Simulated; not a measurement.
# PdC6: from a guess to a relaxed structure

Aim: relax a trial structure of PdC6 and see where it ends.

Method: DFT PBE, scalar-relativistic, plane waves, PAW.

1 further run of the same task is left out (it didn't finish).

### 1 The system as given

Symmetry: Pm-3m, No. 221, cubic system. The conventional cell has a = 4.445 Å, b = 4.445 Å, c = 4.445 Å, α = 90.00°, β = 90.00°, γ = 90.00°. Around Pd (site symmetry m-3m) lie 24 C at 3.27 Å. C (site symmetry 4mm) has 5 C at 1.82 to 1.86 Å as nearest neighbours.

Structure file:

```
CELL_PARAMETERS angstrom
4.44484 0.00000 0.00000
0.00000 4.44484 0.00000
0.00000 0.00000 4.44484
ATOMIC_POSITIONS crystal
Pd 0.00000 0.00000 0.00000
C 0.20430 0.50000 0.50000
C 0.50000 0.20430 0.50000
C 0.79570 0.50000 0.50000
C 0.50000 0.79570 0.50000
C 0.50000 0.50000 0.20430
C 0.50000 0.50000 0.79570
```

A structure generator made this guess: species swapped into a database cell of EuB6 (Pm-3m, No. 221), with Pd on the Eu sites and C on the B sites. The dimensions are guesses.

### 2 The guess as it stands, on a coarse mesh

The input, input.yaml:

```yaml
crystal:
  lattice:
    - [4.44483724, 0.0, 0.0]
    - [0.0, 4.44483724, 0.0]
    - [0.0, 0.0, 4.44483724]
  atoms:
    - { symbol: Pd, position: [0.0, 0.0, 0.0] }
    - { symbol: C, position: [0.2043, 0.5, 0.5] }
    - { symbol: C, position: [0.5, 0.2043, 0.5] }
    - { symbol: C, position: [0.7957, 0.5, 0.5] }
    - { symbol: C, position: [0.5, 0.7957, 0.5] }
    - { symbol: C, position: [0.5, 0.5, 0.2043] }
    - { symbol: C, position: [0.5, 0.5, 0.7957] }
basis:
  ecutwfc: 420
kpoints:
  mp_grid: { grid: [4, 4, 4] }
hamiltonian:
  xc: pbe
scf:
  occupations: { method: gaussian, width: 0.1 }
  lower_state_search: "off"
output:
  forces: true
  stress: true
  eigenvalues: true
```

Launch:

```
$ dft run input.yaml --threads 1 --pin off --max-ram 2048MiB --backend cpu --events-out ev --progress --plain --runs-dir out
```

Log (excerpt; [...] marks lines left out):

```text
[...]
SCF converged after 8 iterations
Free energy (F): -8455.605179 eV
[...]
E sigma→0 (E₀):  -8455.594510 eV
Entropy (-TS):   -0.021338 eV (-3.048 meV/atom)
Fermi energy:    7.338871 eV
[...]
--- Forces (eV/Å), atoms counted from 1 ---
  atom   1  Pd    -0.00000000    -0.00000000     0.00000000
  atom   2  C     -0.42172730    -0.00000000     0.00000000
  atom   3  C      0.00000000    -0.42172730     0.00000000
  atom   4  C      0.42172730     0.00000000     0.00000000
  atom   5  C     -0.00000000     0.42172730     0.00000000
  atom   6  C     -0.00000000     0.00000000    -0.42172730
  atom   7  C     -0.00000000     0.00000000     0.42172730
[...]
--- Stress (GPa, compression-positive) ---
      -24.163432       0.000000       0.000000
        0.000000     -24.163432       0.000000
        0.000000       0.000000     -24.163432
  P = ⅓ Tr σ = -24.1634 GPa (-241.634 kbar)
--- Band table (eV; the first three rows and the last of 10) ---
  k-point 0: bands = ["-75.1806", "-40.9979", "-40.9979", "-40.9979", "-11.6742", "-4.0715", "-4.0715", "-4.0715", "-3.2142", "-3.2142", "-2.1140", "3.1700", "3.1700", "3.1700", "6.2550", "6.2550", "6.5229", "6.5229", "6.5229", "6.5432", "6.5432", "6.5432", "8.3964", "8.3964", "8.3964", [...]
[...]
```

It took 2 s on 1 thread of Arm Neoverse V2, shared host; peak memory 0.3 GiB.

From the probe: pressure -24.2 GPa, largest force 0.42 eV/Å, gap on this mesh none (metal). A cheap, loose relaxation comes first.

### 3 A loose first relaxation

Edit input.yaml of step 2 so:

```diff
@@ -26 +26,6 @@
   eigenvalues: true
+relax:
+  adjacent_minimum: "off"
+  f_tol: 0.04
+  max_steps: 70
+  cell: { stress_tol: 0.4 }
```

Launch:

```
$ dft run input.yaml --threads 1 --pin off --max-ram 2048MiB --backend cpu --events-out ev --progress --plain --runs-dir out
```

Log:

```text
Warning: RAYON_NUM_THREADS=1 ignored (pool sized by the plan → 1); use --threads N
Engine: dft, aarch64-unknown-linux-gnu
Pseudopotentials: kind: paw
Pseudopotential: Pd, paw, valence charge 18, recommended cutoff 420 eV (normal), Pd.paw
Pseudopotential: C, paw, valence charge 4, recommended cutoff 420 eV (normal), C.paw
Functional definition: PBE
  parameter kappa = 0.804
  parameter beta = 0.06672455060314922
  exchange = pbe_x(kappa = kappa, mu = beta*pi^2/3)
  correlation = pbe_c(beta = beta)
Crystal: 7 atoms, lattice volume = 87.815 Å³
Basis set: ecut = 420 eV, 1743 PW (Γ), exchange–correlation on 60×60×60 points (8 copies of the dense FFT grid, shifted against one another)
Bands: 28, of which v1, the nominal top of the filled ones, is band 21 counted from 1 (20 counted from 0)
Symmetry: 48 space group operations
Space group: Pm-3m (ITA 221), of the structure as read, at distance tolerance 4.4e-5 Å
k-points: 10 of 64
Non-local potential: Pd, projectors of the file, l = 0: 2, l = 1: 2, l = 2: 2, l = 3: 1
Non-local potential: C, projectors of the file, l = 0: 2, l = 1: 2, l = 2: 1
PAW form: soft (Blöchl's): semilocal exchange-correlation on the pseudo side does not see the compensation charge
PAW one-centre angular grid: Pd, 590 points (default); XC on 64 Gauss nodes
PAW one-centre angular grid: C, 110 points (default); XC on 64 Gauss nodes
Initial density: superposition of atomic densities (neutral atoms: chi_scale 0, normalization atom), corrected by the library's trained network
Initial wavefunctions: pseudopotential atomic-orbital guess
Functional: x = pbe(κ = 0.804, μ = 0.2195149727645171), c = pbe(β = 0.06672455060314922)
SCF iter   1: F=—  HF=-8455.692100 eV  |F-HF|=—  |Δ(HF+E_count)|=         —  Δρ=2.27e-2  dr2=6.56e-1  ethr=1.77e-3  ⟨swp⟩=4.6  Hψ=1058  notcnv=0
preconditioner: auto → Resta (q_TF=auto, 2.413 Å⁻¹)  ε∞=9.1  [insulator: Δε(μ)=0.214 eV  Ē_g=8.126 eV  σ=0.100 eV  W_gap=0.56  n_scr=18 (ndim 8)  ℏωp=23.1 eV  f_vac=0.000  D(μ)=2.72/eV (n_scr^D=18)  ε∞_Penn≈9.1]
SCF iter   2: F=—  HF=-8455.616456 eV  |F-HF|=—  |Δ(HF+E_count)|=   7.56e-2  Δρ=8.91e-3  dr2=8.26e-2  ethr=1.56e-3  ⟨swp⟩=1.2  Hψ=363  notcnv=0
preconditioner: auto → Kerker (q_TF=auto, 2.413 Å⁻¹)  [metal: Δε(μ)=0.075 eV  Ē_g=8.056 eV  σ=0.100 eV  W_gap=0.40  n_scr=18 (ndim 8)  ℏωp=23.1 eV  f_vac=0.000  D(μ)=3.38/eV (n_scr^D=26)]
SCF iter   3: F=—  HF=-8455.604905 eV  |F-HF|=—  |Δ(HF+E_count)|=   1.16e-2  Δρ=2.06e-3  dr2=1.99e-3  ethr=1.97e-4  ⟨swp⟩=1.2  Hψ=288  notcnv=0
SCF iter   4: F=—  HF=-8455.605021 eV  |F-HF|=—  |Δ(HF+E_count)|=   1.17e-4  Δρ=3.76e-4  dr2=1.83e-4  ethr=4.74e-6  ⟨swp⟩=2.2  Hψ=453  notcnv=0
SCF iter   5: F=—  HF=-8455.605054 eV  |F-HF|=—  |Δ(HF+E_count)|=   3.21e-5  Δρ=1.26e-4  dr2=1.29e-5  ethr=4.35e-7  ⟨swp⟩=2.3  Hψ=400  notcnv=0
SCF iter   6: F=—  HF=-8455.605178 eV  |F-HF|=—  |Δ(HF+E_count)|=   1.24e-4  Δρ=3.89e-5  dr2=2.11e-6  ethr=3.08e-8  ⟨swp⟩=2.4  Hψ=409  notcnv=0
SCF iter   7: F=—  HF=-8455.605179 eV  |F-HF|=—  |Δ(HF+E_count)|=   6.35e-7  Δρ=1.44e-5  dr2=4.65e-7  ethr=5.01e-9  ⟨swp⟩=2.0  Hψ=352  notcnv=0
SCF iter   8: F=-8455.605179 eV  HF=-8455.605179 eV  |F-HF|=1.00e-8  |Δ(HF+E_count)|=   2.26e-8  Δρ=3.09e-6  dr2=2.35e-8  ethr=2.38e-10  ⟨swp⟩=6.7  Hψ=1075  notcnv=0
SCF 1 converged in 8 iterations: F = -8455.605179 eV  dr2 = 2.35e-8
relax step   1: F+E_penalty+E_count = -8455.60517870 eV  Δ(F+E_penalty+E_count) = +0.000e0 eV  max|allowed force component| = 4.217e-1 eV/Å  Δτ_max = 0.0000 Å  P = -24.163 GPa  Ω = 87.815 Å³  (8 SCF iters, dr2 threshold 1.00e-7 eV, accepted)
Crystal: 7 atoms, lattice volume = 75.588 Å³
Basis set: ecut = 420 eV, 1419 PW (Γ), exchange–correlation on 60×60×60 points (8 copies of the dense FFT grid, shifted against one another)
Initial density: handed on by an earlier stage of this run
Initial wavefunctions: those handed on with the density
iter 1 solved again at ethr=1.96e-3 eV; its pass at ethr=3.10e-3 eV (dr2=8.22e-1 eV) is discarded
SCF iter   1: F=—  HF=-8457.716356 eV  |F-HF|=—  |Δ(HF+E_count)|=         —  Δρ=2.21e-2  dr2=8.31e-1  ethr=1.96e-3  ⟨swp⟩=1.1  Hψ=1600  notcnv=0
preconditioner: auto → Kerker (q_TF=auto, 2.474 Å⁻¹)  [metal: Δε(μ)=0.081 eV  Ē_g=8.891 eV  σ=0.100 eV  W_gap=0.43  n_scr=18 (ndim 8)  ℏωp=24.9 eV  f_vac=0.000  D(μ)=3.58/eV (n_scr^D=26)]
SCF iter   2: F=—  HF=-8457.659968 eV  |F-HF|=—  |Δ(HF+E_count)|=   5.64e-2  Δρ=1.10e-2  dr2=2.30e-1  ethr=1.96e-3  ⟨swp⟩=1.0  Hψ=280  notcnv=0
preconditioner: auto → Resta (q_TF=auto, 2.474 Å⁻¹)  ε∞=8.8  [insulator: Δε(μ)=0.181 eV  Ē_g=8.924 eV  σ=0.100 eV  W_gap=0.78  n_scr=18 (ndim 8)  ℏωp=24.9 eV  f_vac=0.000  D(μ)=2.28/eV (n_scr^D=18)  ε∞_Penn≈8.8]
SCF iter   3: F=—  HF=-8457.628943 eV  |F-HF|=—  |Δ(HF+E_count)|=   3.10e-2  Δρ=2.77e-3  dr2=1.70e-2  ethr=5.47e-4  ⟨swp⟩=1.1  Hψ=305  notcnv=0
SCF iter   4: F=—  HF=-8457.626596 eV  |F-HF|=—  |Δ(HF+E_count)|=   2.35e-3  Δρ=5.37e-4  dr2=3.40e-4  ethr=4.05e-5  ⟨swp⟩=1.1  Hψ=333  notcnv=0
SCF iter   5: F=—  HF=-8457.626689 eV  |F-HF|=—  |Δ(HF+E_count)|=   9.26e-5  Δρ=1.90e-4  dr2=5.26e-5  ethr=8.10e-7  ⟨swp⟩=2.2  Hψ=413  notcnv=0
SCF iter   6: F=—  HF=-8457.626686 eV  |F-HF|=—  |Δ(HF+E_count)|=   3.15e-6  Δρ=3.92e-5  dr2=1.44e-6  ethr=1.25e-7  ⟨swp⟩=1.7  Hψ=304  notcnv=0
SCF iter   7: F=-8457.626686 eV  HF=-8457.626686 eV  |F-HF|=2.63e-8  |Δ(HF+E_count)|=   2.03e-7  Δρ=6.93e-6  dr2=4.62e-8  ethr=1.67e-9  ⟨swp⟩=7.4  Hψ=1199  notcnv=0
SCF 2 converged in 7 iterations: F = -8457.626686 eV  dr2 = 4.62e-8
relax step   2: F+E_penalty+E_count = -8457.62668582 eV  Δ(F+E_penalty+E_count) = -2.022e0 eV  max|allowed force component| = 1.904e0 eV/Å  Δτ_max = 0.0282 Å  P = -22.414 GPa  Ω = 75.588 Å³  energy of the carried Pulay correction = +2.364e-2 eV  (7 SCF iters, dr2 threshold 7.00e-7 eV, accepted)
Crystal: 7 atoms, lattice volume = 64.470 Å³
Basis set: ecut = 420 eV, 1237 PW (Γ), exchange–correlation on 60×60×60 points (8 copies of the dense FFT grid, shifted against one another)
iter 1 solved again at ethr=9.09e-4 eV; its pass at ethr=3.10e-3 eV (dr2=3.82e-1 eV) is discarded
SCF iter   1: F=—  HF=-8459.779970 eV  |F-HF|=—  |Δ(HF+E_count)|=         —  Δρ=2.30e-2  dr2=3.82e-1  ethr=9.09e-4  ⟨swp⟩=1.0  Hψ=1665  notcnv=0
preconditioner: auto → Kerker (q_TF=auto, 2.540 Å⁻¹)  [metal: Δε(μ)=0.005 eV  Ē_g=9.964 eV  σ=0.100 eV  W_gap=0.03  n_scr=18 (ndim 8)  ℏωp=27.0 eV  f_vac=0.000  D(μ)=4.04/eV (n_scr^D=32)]
SCF iter   2: F=—  HF=-8459.713053 eV  |F-HF|=—  |Δ(HF+E_count)|=   6.69e-2  Δρ=1.32e-2  dr2=1.37e-1  ethr=9.09e-4  ⟨swp⟩=2.0  Hψ=303  notcnv=0
SCF iter   3: F=—  HF=-8459.670093 eV  |F-HF|=—  |Δ(HF+E_count)|=   4.30e-2  Δρ=1.73e-3  dr2=4.39e-3  ethr=3.26e-4  ⟨swp⟩=2.0  Hψ=499  notcnv=0
SCF iter   4: F=—  HF=-8459.669719 eV  |F-HF|=—  |Δ(HF+E_count)|=   3.74e-4  Δρ=6.45e-4  dr2=2.78e-4  ethr=1.04e-5  ⟨swp⟩=1.6  Hψ=383  notcnv=0
SCF iter   5: F=—  HF=-8459.669650 eV  |F-HF|=—  |Δ(HF+E_count)|=   6.82e-5  Δρ=1.44e-4  dr2=1.08e-5  ethr=6.61e-7  ⟨swp⟩=2.0  Hψ=467  notcnv=0
SCF iter   6: F=—  HF=-8459.669656 eV  |F-HF|=—  |Δ(HF+E_count)|=   5.67e-6  Δρ=4.28e-5  dr2=1.33e-6  ethr=2.57e-8  ⟨swp⟩=2.4  Hψ=413  notcnv=0
SCF iter   7: F=-8459.669657 eV  HF=-8459.669657 eV  |F-HF|=5.00e-8  |Δ(HF+E_count)|=   5.96e-7  Δρ=9.87e-6  dr2=5.25e-8  ethr=1.67e-9  ⟨swp⟩=6.3  Hψ=1187  notcnv=0
SCF 3 converged in 7 iterations: F = -8459.669657 eV  dr2 = 5.25e-8
relax step   3: F+E_penalty+E_count = -8459.66965664 eV  Δ(F+E_penalty+E_count) = -2.043e0 eV  max|allowed force component| = 2.836e0 eV/Å  Δτ_max = 0.0446 Å  P = -20.417 GPa  Ω = 64.470 Å³  energy of the carried Pulay correction = +4.845e-2 eV  (7 SCF iters, dr2 threshold 7.00e-7 eV, accepted)
[... 13 lines left out ...]
relax step   4: F+E_penalty+E_count = -8460.59201317 eV  Δ(F+E_penalty+E_count) = -9.224e-1 eV  max|allowed force component| = 2.733e0 eV/Å  Δτ_max = 0.0693 Å  P = +14.537 GPa  Ω = 54.766 Å³  energy of the carried Pulay correction = +7.327e-2 eV  (8 SCF iters, dr2 threshold 7.00e-7 eV, accepted)
[... 13 lines left out ...]
relax step   5: F+E_penalty+E_count = -8460.76124049 eV  Δ(F+E_penalty+E_count) = -1.692e-1 eV  max|allowed force component| = 1.026e0 eV/Å  Δτ_max = 0.0352 Å  P = -7.760 GPa  Ω = 58.147 Å³  energy of the carried Pulay correction = +6.425e-2 eV  (8 SCF iters, dr2 threshold 7.00e-7 eV, accepted)
[... 10 lines left out ...]
relax step   6: F+E_penalty+E_count = -8460.83121488 eV  Δ(F+E_penalty+E_count) = -6.997e-2 eV  max|allowed force component| = 6.707e-2 eV/Å  Δτ_max = 0.0091 Å  P = +1.200 GPa  Ω = 56.338 Å³  energy of the carried Pulay correction = +6.903e-2 eV  (6 SCF iters, dr2 threshold 7.00e-7 eV, accepted)
[... 12 lines left out ...]
relax step   7: F+E_penalty+E_count = -8460.83157444 eV  Δ(F+E_penalty+E_count) = -3.596e-4 eV  max|allowed force component| = 3.615e-2 eV/Å  Δτ_max = 0.0021 Å  P = -0.168 GPa  Ω = 56.706 Å³  energy of the carried Pulay correction = +6.804e-2 eV  (6 SCF iters, dr2 threshold 7.00e-7 eV, accepted)
[... 12 lines left out ...]
relax step   8: F+E_penalty+E_count = -8460.80750856 eV  Δ(F+E_penalty+E_count) = +2.407e-2 eV  max|allowed force component| = 3.245e-2 eV/Å  Δτ_max = 0.0000 Å  P = -0.543 GPa  Ω = 56.706 Å³  stress off target by 5.43e-1 GPa  SCF on the basis re-selected at this cell (its energy is not comparable with the rows above)  (6 SCF iters)
[... 14 lines left out ...]
relax step   9: F+E_penalty+E_count = -8460.80838204 eV  Δ(F+E_penalty+E_count) = -8.735e-4 eV  max|allowed force component| = 1.408e-3 eV/Å  Δτ_max = 0.0007 Å  P = +0.008 GPa  Ω = 56.563 Å³  energy of the carried Pulay correction = +5.697e-4 eV  (6 SCF iters, dr2 threshold 7.00e-7 eV, accepted)
iter 1 solved again at ethr=1.92e-7 eV; its pass at ethr=3.10e-3 eV (dr2=8.05e-5 eV) is discarded
SCF iter   1: F=—  HF=-8460.807752 eV  |F-HF|=—  |Δ(HF+E_count)|=         —  Δρ=2.29e-5  dr2=5.42e-8  ethr=1.92e-7  ⟨swp⟩=3.6  Hψ=1813  notcnv=0
eigensolver tolerance schedule: the retry pair's looser diagonalisation over-reported the residual by 1483.25 of it (diagonalisation noise at 0.10 of the residual, at the tolerance the schedule requests for it); recorded, not acted on — ethr = c·dr2/N_el stays at c = 1.0e-1
preconditioner: auto → Resta (q_TF=auto, 2.596 Å⁻¹)  ε∞=7.8  [insulator: Δε(μ)=0.104 eV  Ē_g=11.004 eV  σ=0.100 eV  W_gap=0.52  n_scr=18 (ndim 8)  ℏωp=28.8 eV  f_vac=0.000  D(μ)=2.60/eV (n_scr^D=26)  ε∞_Penn≈7.8]
SCF iter   2: F=—  HF=-8460.807701 eV  |F-HF|=—  |Δ(HF+E_count)|=   5.11e-5  Δρ=1.19e-5  dr2=1.27e-8  ethr=1.29e-10  ⟨swp⟩=2.7  Hψ=495  notcnv=0
iter 3 did not close the SCF: its close was put off for the readings that it lacked (scf_convergence_deferred on its scf_iter line)
SCF iter   3: F=-8460.807701 eV  HF=-8460.807701 eV  |F-HF|=2.89e-10  |Δ(HF+E_count)|=   2.68e-8  Δρ=1.12e-6  dr2=1.04e-10  ethr=3.01e-11  ⟨swp⟩=2.0  Hψ=429  notcnv=0
iter 4 did not close the SCF: its close was put off for the readings that it lacked (scf_convergence_deferred on its scf_iter line)
SCF iter   4: F=-8460.807701 eV  HF=-8460.807701 eV  |F-HF|=7.28e-12  |Δ(HF+E_count)|=  2.93e-10  Δρ=2.17e-7  dr2=7.46e-12  ethr=1.00e-12  ⟨swp⟩=1.9  Hψ=349  notcnv=0
iter 5 did not close the SCF: its close was put off for the readings that it lacked (scf_convergence_deferred on its scf_iter line)
SCF iter   5: F=-8460.807701 eV  HF=-8460.807701 eV  |F-HF|=3.64e-12  |Δ(HF+E_count)|=  1.27e-11  Δρ=1.51e-8  dr2=1.92e-13  ethr=1.00e-12  ⟨swp⟩=1.0  Hψ=280  notcnv=0
iter 6 did not close the SCF: its close was put off for the readings that it lacked (scf_convergence_deferred on its scf_iter line)
SCF iter   6: F=-8460.807701 eV  HF=-8460.807701 eV  |F-HF|=0.00e0  |Δ(HF+E_count)|=  1.82e-12  Δρ=6.08e-9  dr2=1.01e-14  ethr=1.00e-12  ⟨swp⟩=1.0  Hψ=280  notcnv=0
SCF iter   7: F=-8460.807701 eV  HF=-8460.807701 eV  |F-HF|=1.82e-12  |Δ(HF+E_count)|=  1.82e-12  Δρ=8.96e-10  dr2=3.98e-16  ethr=1.00e-12  ⟨swp⟩=1.4  Hψ=605  notcnv=0
SCF 10 converged in 7 iterations: F = -8460.807701 eV  dr2 = 3.98e-16
relax step  10: F+E_penalty+E_count = -8460.80770078 eV  Δ(F+E_penalty+E_count) = +6.813e-4 eV  max|allowed force component| = 1.169e-3 eV/Å  Δτ_max = 0.0000 Å  P = +0.002 GPa  Ω = 56.563 Å³  stress off target by 1.61e-3 GPa  SCF on the basis re-selected at this cell (its energy is not comparable with the rows above)  (7 SCF iters)
basis re-selected at this cell: Δ(F+E_penalty+E_count) = +6.813e-4 eV, ΔP = -0.006 GPa vs the last step (what re-selecting the basis moved, of the pressure what is left beyond the Pulay correction that the steps carried, after the strain that the cell walked since its last selection, with what the two solves' SCF thresholds leave and, on support functions, any second-order correction that the steps lacked; it is no measure of the basis error at this ecutwfc). This SCF's stress stands 1.61e-3 GPa from its target on what of the cell is left free (relax.cell.stress_tol is 4.00e-1 GPa) and its largest allowed force component is 1.17e-3 eV/Å (relax.f_tol is 4.00e-2 eV/Å): within both
SCF converged after 7 iterations
Free energy (F): -8460.807701 eV
Harris-Foulkes:  -8460.807701 eV  (|F-HF|=1.82e-12)
Internal energy: -8460.794720 eV  (E = F + TS)
E sigma→0 (E₀):  -8460.801210 eV
Entropy (-TS):   -0.012981 eV (-1.854 meV/atom)
Fermi energy:    14.345785 eV
--- Per-component energies (eV) ---
  E_band       = -137.457332
  E_kinetic    = 1057.083511
  E_local      = -2744.990333  (includes V_loc(G=0)·N_el)
  E_nonlocal   = 380.543970
  E_hartree    = 1053.111713
  E_xc         = -452.150372
  E_vxc        = -562.910260  (∫ρ·V_xc dr)
  E_paw        = -4348.074933  (= ΣΔE_a)
  E_vpaw       = -373.407930  (= ΣTr[D̂ρ^β])
  E_aug_tail   = 0.000284  (compensation charges beyond the density's cutoff)
  E_ewald      = -3406.318560
  E_smearing   = -0.012981  (= −TS)
  E_closure    = -0.000000  (closes the sum)
  Σ components = -8460.807701   (vs F -8460.807701, Δ=0.00e0)
--- Forces (eV/Å), atoms counted from 1 ---
  atom   1  Pd    -0.00000000     0.00000000    -0.00000000
  atom   2  C      0.00116900     0.00000000     0.00000000
  atom   3  C      0.00000000     0.00116900    -0.00000000
  atom   4  C     -0.00116900    -0.00000000     0.00000000
  atom   5  C      0.00000000    -0.00116900    -0.00000000
  atom   6  C     -0.00000000     0.00000000     0.00116900
  atom   7  C      0.00000000    -0.00000000    -0.00116900
  max |Σ_I F_I| component: 1.26e-17 eV/Å
--- Stress (GPa, compression-positive) ---
        0.001613       0.000000       0.000000
        0.000000       0.001613      -0.000000
        0.000000      -0.000000       0.001613
  P = ⅓ Tr σ = 0.0016 GPa (0.016 kbar)
--- Band table (eV; the first three rows and the last of 10) ---
  k-point 0: bands = ["-68.9451", "-34.7967", "-34.7967", "-34.7967", "-8.4017", "-0.5623", "-0.5623", "0.5057", "0.9214", "0.9214", "0.9214", "9.4878", "9.4878", "9.4878", "11.0159", "11.0159", "11.0159", "11.9434", "11.9434", "12.9743", "12.9743", "12.9743", "14.8580", "14.9803", "14.9803", "14.9803", "19.2127", "19.2127"]
  k-point 1: bands = ["-68.9450", "-34.7989", "-34.7965", "-34.7965", "-8.1591", "-2.3403", "-0.4994", "0.2431", "1.1487", "1.1487", "3.3785", "7.6319", "7.6319", "9.6848", "9.7452", "11.8862", "11.8862", "12.2087", "12.6577", "13.1588", "13.1588", "13.2210", "13.4301", "16.9949", "17.0477", "17.0477", "17.8471", "19.3472"]
  k-point 2: bands = ["-68.9449", "-34.8012", "-34.7963", "-34.7963", "-7.8587", "-3.4297", "-0.4341", "0.3037", "1.4212", "1.4212", "4.8497", "6.5529", "6.5529", "9.0741", "9.9287", "11.4590", "11.4590", "12.2972", "12.5320", "13.3669", "13.8795", "14.2731", "14.2731", "15.6759", "18.7423", "19.4895", "20.0993", "20.0993"]
  k-point 9: bands = ["-68.9447", "-34.8002", "-34.8002", "-34.8002", "-6.7623", "-2.8660", "-2.8660", "-2.8660", "4.3245", "4.3245", "4.3245", "6.0696", "6.0696", "6.0696", "12.6826", "12.6826", "12.6826", "12.7886", "12.7886", "15.1410", "15.2547", "15.2547", "15.2547", "15.5448", "15.5448", "18.1882", "18.1882", "18.1882"]
--- Relaxed structure (8 steps of the walk, 8 accepted, 2 SCFs on fresh bases) ---
  F+E_penalty+E_count = -8460.80770078 eV   max|allowed force component| = 1.169e-3 eV/Å   (the final SCF, on the basis selected at the relaxed cell)
  cell:  # Å, volume = 56.5628 Å³
    - [3.8386358210367693, 6.88118719713356e-34, 2.9530925813937618e-33]
    - [2.238893560350162e-33, 3.8386358210367697, -2.5679065925163143e-34]
    - [2.9530925813937618e-33, -2.5679065925163143e-34, 3.8386358210367697]
  atoms:
    - { symbol: Pd, position: [-6.551099862650469e-19, -8.920646621481534e-19, -2.2301616553703853e-19] }
    - { symbol: C, position: [0.17788732287410414, 0.5, 0.5] }
    - { symbol: C, position: [0.5000000000000001, 0.17788732287410414, 0.5] }
    - { symbol: C, position: [0.8221126771258961, 0.5, 0.5] }
    - { symbol: C, position: [0.5000000000000001, 0.8221126771258961, 0.5] }
    - { symbol: C, position: [0.5000000000000001, 0.5, 0.17788732287410414] }
    - { symbol: C, position: [0.5000000000000001, 0.5, 0.8221126771258961] }
```

It took 15 s on 1 thread of Arm Neoverse V2, shared host; peak memory 0.32 GiB.

Step by step:

```
step  E - E(step 1) (eV/cell)  largest force component (eV/Å)  pressure (GPa)  volume (Å³)
   1                   0.0000                          0.4217          -24.16        87.81
   2                  -2.0215                          1.9041          -22.41        75.59
   3                  -4.0645                          2.8365          -20.42        64.47
   4                  -4.9868                          2.7334           14.54        54.77
   5                  -5.1561                          1.0259           -7.76        58.15
   6                  -5.2260                          0.0671            1.20        56.34
   7                  -5.2264                          0.0361           -0.17        56.71
   8                  -5.2023                          0.0324           -0.54        56.71
   9                  -5.2032                          0.0014            0.01        56.56
  10                  -5.2025                          0.0012            0.00        56.56
```

Step 1 is the start. Steps 8, 10 each repeat the geometry before them on a plane-wave basis chosen anew, so the energy can jump there without any move.

|  | before | after | change |
| --- | --- | --- | --- |
| a (Å) | 4.445 | 3.839 | -13.6 % |
| b (Å) | 4.445 | 3.839 | -13.6 % |
| c (Å) | 4.445 | 3.839 | -13.6 % |
| volume (Å³/atom) | 12.54 | 8.08 | -35.6 % |
| shortest distance (Å) | 1.816 | 1.366 | -24.8 % |
| space group (0.01 Å) | Pm-3m | Pm-3m | same |

Forces and stress were held to the start's 48 operations: a distortion of lower symmetry was not tested.

(Continued in part 2 of 2.)
